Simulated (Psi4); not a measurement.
# HF/6-31G(d) (spherical functions) run of Si2H4F2 (SMILES F[SiH2][SiH2]F)

Aim: the vertical singlet–triplet gap of Si2H4F2 at HF/6-31G* (spherical functions), from 2 runs. 

Program for the calculation: Psi4 1.11.

### 1 The molecule

Si2H4F2 has 8 atoms, charge 0, and is taken as a singlet. As SMILES, `F[SiH2][SiH2]F`. The coordinates come from a PBE0-D4/def2-TZVP relaxation. This is one conformer, not always the lowest.

Bond lengths: F1–Si2 1.605 Å, Si2–Si3 2.350 Å, Si3–F4 1.605 Å, Si2–H5 1.485 Å, Si2–H6 1.487 Å, Si3–H7 1.487 Å, Si3–H8 1.485 Å. Some angles: F1–Si2–Si3 110.4°, Si2–Si3–F4 110.4°, F1–Si2–H5 108.0°, F1–Si2–H6 108.1°, Si3–Si2–H5 111.7°, Si3–Si2–H6 109.2°, Si2–Si3–H7 109.2°, Si2–Si3–H8 111.7°, F4–Si3–H7 108.1°, F4–Si3–H8 108.0°.

### 2 Energy and forces at HF/6-31G(d) (spherical functions)

Contents of f2h4si2.dat:

```
memory 2200 mb

molecule molecule1 {
  F     -1.934800     1.205800    -0.274500
  Si    -0.357800     1.128100     0.012400
  Si     0.358600    -1.109600     0.044100
  F      0.281000    -1.742000    -1.428800
  H      0.340100     1.914200    -1.037000
  H     -0.099800     1.743700     1.341600
  H      1.774800    -1.164000     0.495400
  H     -0.477100    -1.941900     0.946800
  symmetry c1
  no_reorient
  no_com
}

set puream true
set e_convergence 1e-09
set d_convergence 1e-08
set scf_type pk

result, w = gradient("hf/6-31G*", return_wfn=True)
oeprop(w, "QUADRUPOLE", "DIPOLE", "MAYER_INDICES", title="HF")
print_variables()
```

Launch:

```bash
$ psi4 f2h4si2.dat f2h4si2.out -n 1
```

f2h4si2.out:

```text
[...]
  Running in c1 symmetry.
[...]
  Nuclear repulsion =  221.605031983874795
[...]
  Multiplicity = 1
[...]
  Nalpha       = 25
  Nbeta        = 25
[...]
    Number of basis functions: 72
[...]
   @RHF iter   1:  -779.06072964215423   -1.00559e+00   5.63519e-03 DIIS/ADIIS
[...]
   @RHF iter  10:  -779.14077017844852   -1.36424e-12   5.95407e-09 DIIS
[...]
    Orbital Energies [Eh]
    ---------------------
    Doubly Occupied:
       1A    -68.808804     2A    -68.808787     3A    -26.285045
       4A    -26.285030     5A     -6.167494     6A     -6.167359
       7A     -4.274118     8A     -4.274039     9A     -4.272686
      10A     -4.272682    11A     -4.272653    12A     -4.272033
      13A     -1.581337    14A     -1.580821    15A     -0.791446
      16A     -0.750474    17A     -0.667644    18A     -0.665475
      19A     -0.662391    20A     -0.658651    21A     -0.646364
      22A     -0.601061    23A     -0.496768    24A     -0.490418
      25A     -0.417075
[...]
  @RHF Final Energy:  -779.14077017844852
   => Energetics <=
    Nuclear Repulsion Energy =            221.6050319838747953
    One-Electron Energy =               -1525.1502917183468071
    Two-Electron Energy =                 524.4044895560234636
    Total Energy =                       -779.1407701784485198
[...]
  -Total Gradient:
     Atom            X                  Y                   Z
    ------   -----------------  -----------------  -----------------
       1       -0.001439652146     0.000415208808    -0.000595600702
       2       -0.001773505917    -0.003634212795     0.000065367951
       3       -0.000851899077     0.002756019493    -0.002790393973
       4       -0.000280682730    -0.001004054862    -0.001256964155
       5        0.001963054634     0.002681578921    -0.003901608188
       6        0.000604227496     0.002123746163     0.004540108538
       7        0.004868572121    -0.000290134662     0.001279816819
       8       -0.003090114381    -0.003048151066     0.002659273710
[...]
 Multipole Moments:
 ------------------------------------------------------------------------------------
     Multipole            Electronic (a.u.)      Nuclear  (a.u.)        Total (a.u.)
 ------------------------------------------------------------------------------------
 L = 1.  Multiply by 2.5417464519 to convert [e a0] to [Debye]
 Dipole X            :         25.7609865          -25.1994979            0.5614886
 Dipole Y            :          7.7751810           -7.5868724            0.1883085
 Dipole Z            :         24.7705866          -24.1731876            0.5973990
 Magnitude           :                                                    0.8411986
 L = 2.  Multiply by 1.3450342976 to convert [e a0^2] to [Debye ang]
 Quadrupole XX       :       -179.0177509          148.1902023          -30.8275486
 Quadrupole XY       :        134.7785459         -133.1516427            1.6269032
[...]
```

It took 5.4 s on 1 thread of AMD EPYC 7B13 (Zen 3), shared host; peak memory 0.24 GiB.

### 3 The triplet at the same level

Contents of input.in:

```
memory 2200 MB

molecule geom {
  0 3
  F     -1.934800     1.205800    -0.274500
  Si    -0.357800     1.128100     0.012400
  Si     0.358600    -1.109600     0.044100
  F      0.281000    -1.742000    -1.428800
  H      0.340100     1.914200    -1.037000
  H     -0.099800     1.743700     1.341600
  H      1.774800    -1.164000     0.495400
  H     -0.477100    -1.941900     0.946800
  units angstrom
  symmetry c1
  no_reorient
  no_com
}

set {
  basis         6-31G*
  reference     uhf
  puream        true
  e_convergence 1e-09
  d_convergence 1e-08
  scf_type      pk
  maxiter       100
}

e, wfn = gradient('scf', return_wfn=True)
oeprop(wfn, 'QUADRUPOLE', 'MAYER_INDICES', 'LOWDIN_CHARGES')
```

Launch:

```bash
$ psi4 -n 1 input.in input.out
```

input.out:

```text
[...]
  Running in c1 symmetry.
[...]
  Nuclear repulsion =  221.605031983874795
[...]
  Multiplicity = 3
[...]
  Nalpha       = 26
  Nbeta        = 24
[...]
    Number of basis functions: 72
[...]
   @UHF iter   1:  -778.80693859401367   -7.51799e-01   5.87424e-03 ADIIS/DIIS
[...]
   @UHF iter  16:  -778.90923141502651   -1.13687e-12   6.17356e-09 DIIS
[...]
   @S^2 Observed:                2.005672596E+00
[...]
  @UHF Final Energy:  -778.90923141502651
   => Energetics <=
    Nuclear Repulsion Energy =            221.6050319838747953
    One-Electron Energy =               -1523.6742393913457363
    Two-Electron Energy =                 523.1599759924444015
    Total Energy =                       -778.9092314150265111
  UHF NO Occupations:
  HONO-2 :   24  A 1.9988054
  HONO-1 :   25  A 1.0000000
[...]
  -Total Gradient:
     Atom            X                  Y                   Z
    ------   -----------------  -----------------  -----------------
       1       -0.002419960808     0.000356478359    -0.009577549840
       2        0.006654117132    -0.035610026287     0.001583373515
       3       -0.009879106841     0.034530408185    -0.004954944114
       4       -0.008708823103    -0.004092531707    -0.002274075614
       5       -0.006170717200     0.017454994460    -0.002348245277
       6        0.016895694446     0.003558498086     0.000760983175
       7       -0.000053765919     0.002081864076     0.017153192287
       8        0.003682562292    -0.018279685171    -0.000342734132
[...]
 Multipole Moments:
 ------------------------------------------------------------------------------------
     Multipole            Electronic (a.u.)      Nuclear  (a.u.)        Total (a.u.)
 ------------------------------------------------------------------------------------
 L = 1.  Multiply by 2.5417464519 to convert [e a0] to [Debye]
 Dipole X            :         25.8772186          -25.1994979            0.6777207
 Dipole Y            :          7.8143707           -7.5868724            0.2274982
 Dipole Z            :         24.8942098          -24.1731876            0.7210222
 Magnitude           :                                                    1.0153491
 L = 2.  Multiply by 1.3450342976 to convert [e a0^2] to [Debye ang]
 Quadrupole XX       :       -180.7508656          148.1902023          -32.5606633
 Quadrupole XY       :        134.1290246         -133.1516427            0.9773819
[...]
```

Wall time 5.4 s (1 thread of AMD EPYC 7B13 (Zen 3), shared host); peak memory 0.24 GiB.

### 4 Summary of results

At HF/6-31G* (spherical functions):

| quantity | value |
| --- | --- |
| singlet: total energy | -779.14077 Eh |
| singlet: dipole moment | 2.14 D |
| singlet: HOMO energy | -11.35 eV |
| singlet: LUMO energy | 2.67 eV |
| singlet: HOMO–LUMO gap | 14.02 eV |
| singlet: largest force on an atom | 0.264 eV/Å |
| triplet: total energy | -778.90923 Eh |
| triplet: dipole moment | 2.58 D |
| triplet: HOMO energy (highest over α and β) | -4.60 eV |
| triplet: LUMO energy (lowest over α and β) | -2.74 eV |
| triplet: ⟨S²⟩ | 2.006 |
| triplet: largest force on an atom | 1.865 eV/Å |
| vertical energy of the triplet above the singlet | 6.300 eV |

What this shows: At this shape the triplet lies 6.30 eV (145 kcal/mol) above the singlet. The largest force (singlet) is 0.26 eV/Å: the shape isn't a stationary point for this species at this level.
